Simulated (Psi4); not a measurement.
# M06-L/def2-TZVP run of GeClF (SMILES [F][Ge][Cl])

What is the vertical singlet–triplet gap of GeClF at M06-L/def2-TZVP? 

Program for the calculation: Psi4 1.11.

### 1 The molecule

GeClF: 3 atoms, total charge 0, spin state singlet. SMILES: `[F][Ge][Cl]`. The coordinates come from a PBE0-D4/def2-TZVP relaxation.

Bond lengths: F1–Ge2 1.748 Å, Ge2–Cl3 2.180 Å. Angles: F1–Ge2–Cl3 98.3°.

### 2 The energy at M06-L/def2-TZVP

The input, job.dat:

```
memory 2200 MB

molecule {
  F      0.110400     1.418700     0.206200
  Ge    -0.762800     0.035600    -0.410300
  Cl     0.641600    -1.519100     0.191000
  symmetry c1
  no_reorient
  no_com
}

set {
  basis def2-TZVP
  puream true
  e_convergence 1e-09
  d_convergence 1e-08
  scf_type pk
  dft_radial_points 99
  dft_spherical_points 590
}

result, w = energy("m06-l", return_wfn=True)
oeprop(w, "WIBERG_LOWDIN_INDICES", "DIPOLE", "MULLIKEN_CHARGES")
print_variables()
```

Launch:

```
$ psi4 -i job.dat -o job.out -n 1
```

job.out, shortened:

```text
[...]
  Running in c1 symmetry.
[...]
  Nuclear repulsion =  246.377351934708969
[...]
  Multiplicity = 1
[...]
  Nalpha       = 29
  Nbeta        = 29
[...]
    Number of basis functions: 116
[...]
   @RKS iter   1: -2635.68061919679985   -2.04875e+00   2.62587e-02 ADIIS/DIIS
[...]
   @RKS iter  14: -2637.11224155200534   -1.36424e-12   2.69218e-09 DIIS
[...]
    Orbital Energies [Eh]
    ---------------------
    Doubly Occupied:
       1A   -398.120395     2A   -101.170484     3A    -49.716562
       4A    -44.138551     5A    -44.136585     6A    -44.135712
       7A    -24.478258     8A     -9.401222     9A     -7.105858
      10A     -7.102787    11A     -7.101088    12A     -6.269290
      13A     -4.395715    14A     -4.390085    15A     -4.386910
      16A     -1.199414    17A     -1.181415    18A     -1.181209
      19A     -1.179099    20A     -1.174759    21A     -1.118629
      22A     -0.786384    23A     -0.499654    24A     -0.393420
      25A     -0.378709    26A     -0.372211    27A     -0.313490
      28A     -0.302602    29A     -0.272391
[...]
  @RKS Final Energy: -2637.11224155200534
   => Energetics <=
    Nuclear Repulsion Energy =            246.3773519347089689
    One-Electron Energy =               -4161.4828211459098384
    Two-Electron Energy =                1395.7962290180130367
    DFT Exchange-Correlation Energy =    -117.8030013588176246
    Empirical Dispersion Energy =           0.0000000000000000
    VV10 Nonlocal Energy =                  0.0000000000000000
    Total Energy =                      -2637.1122415520053437
[...]
 Multipole Moments:
 ------------------------------------------------------------------------------------
     Multipole            Electronic (a.u.)      Nuclear  (a.u.)        Total (a.u.)
 ------------------------------------------------------------------------------------
 L = 1.  Multiply by 2.5417464519 to convert [e a0] to [Debye]
 Dipole X            :         22.8710979          -23.6382062           -0.7671082
 Dipole Y            :         22.4755036          -22.5202442           -0.0447406
 Dipole Z            :         14.7477040          -15.1684537           -0.4207497
 Magnitude           :                                                    0.8760634
[...]
  Mulliken Charges: (a.u.)
   Center  Symbol    Alpha    Beta     Spin     Total
       1     F     4.69762  4.69762  0.00000 -0.39523
       2    GE    15.61943 15.61943  0.00000  0.76114
       3    CL     8.68296  8.68296  0.00000 -0.36591
   Total alpha = 29.00000, Total beta = 29.00000, Total charge =  0.00000
  Wiberg Bond Indices using Orthogonal Lowdin Orbitals:
[...]
```

Wall time 30 s (1 thread of Intel Xeon Platinum 8259CL at 2.50GHz (Skylake/Cascade Lake), shared host); peak memory 0.76 GiB.

### 3 The triplet: energy and forces at UM06-L/def2-TZVP

The input, calc.dat:

```
memory 2.2 GB

molecule m {
  0 3
  F      0.110400     1.418700     0.206200
  Ge    -0.762800     0.035600    -0.410300
  Cl     0.641600    -1.519100     0.191000
  units angstrom
  symmetry c1
}

set {
  reference uks
  puream true
  e_convergence 1e-09
  d_convergence 1e-08
  scf_type pk
  dft_radial_points 99
  dft_spherical_points 590
  maxiter 100
}

result, w = gradient("m06-l/def2-TZVP", return_wfn=True)
oeprop(w, "DIPOLE", "MULLIKEN_CHARGES", "WIBERG_LOWDIN_INDICES")
```

Launch:

```
$ psi4 calc.dat calc.out -n 1
```

calc.out, shortened:

```text
[...]
  Running in c1 symmetry.
[...]
  Nuclear repulsion =  246.377351934708940
[...]
  Multiplicity = 3
[...]
  Nalpha       = 30
  Nbeta        = 28
[...]
    Number of basis functions: 116
[...]
   @UKS iter   1: -2635.17153054954633   -1.53966e+00   2.74013e-02 DIIS/ADIIS
[...]
   @UKS iter  15: -2636.98691206615968   -2.77396e-11   7.45215e-09 DIIS
[...]
   @S^2 Observed:                2.003262942E+00
[...]
  @UKS Final Energy: -2636.98691206615968
   => Energetics <=
    Nuclear Repulsion Energy =            246.3773519347089405
    One-Electron Energy =               -4160.7181750156723865
    Two-Electron Energy =                1395.1278122902099312
    DFT Exchange-Correlation Energy =    -117.7739012754059189
    Empirical Dispersion Energy =           0.0000000000000000
    VV10 Nonlocal Energy =                  0.0000000000000000
    Total Energy =                      -2636.9869120661596753
  UHF NO Occupations:
  HONO-2 :   28  A 1.9993049
  HONO-1 :   29  A 1.0000000
[...]
  -Total Gradient:
     Atom            X                  Y                   Z
    ------   -----------------  -----------------  -----------------
       1        0.003976566747    -0.012312884792     0.000000000000
       2       -0.010914991118     0.006522311338    -0.000000000003
       3        0.006590921454     0.005652005990     0.000000000000
[...]
 Multipole Moments:
 ------------------------------------------------------------------------------------
     Multipole            Electronic (a.u.)      Nuclear  (a.u.)        Total (a.u.)
 ------------------------------------------------------------------------------------
 L = 1.  Multiply by 2.5417464519 to convert [e a0] to [Debye]
 Dipole X            :         -4.7065735            4.0496531           -0.6569203
 Dipole Y            :          2.1661091           -2.3583850           -0.1922759
 Dipole Z            :         -0.0000000            0.0000000           -0.0000000
 Magnitude           :                                                    0.6844811
[...]
```

Wall time 65 s (1 thread of Intel Xeon Platinum 8259CL at 2.50GHz (Skylake/Cascade Lake), shared host); peak memory 0.77 GiB.

### 4 What came out

Level: M06-L/def2-TZVP.

```
                                        quantity           value
                           singlet: total energy  -2637.11224 Eh
                          singlet: dipole moment          2.23 D
                            singlet: HOMO energy        -7.41 eV
                            singlet: LUMO energy        -3.42 eV
                          singlet: HOMO–LUMO gap         4.00 eV
                           triplet: total energy  -2636.98691 Eh
                          triplet: dipole moment          1.74 D
     triplet: HOMO energy (highest over α and β)        -4.30 eV
                                   triplet: ⟨S²⟩           2.003
               triplet: largest force on an atom      0.665 eV/Å
vertical energy of the triplet above the singlet        3.410 eV
```

**Reading.** At this shape the triplet lies 3.41 eV (79 kcal/mol) above the singlet. Mulliken charges (singlet) run from -0.40 on F1 to +0.76 on Ge2.
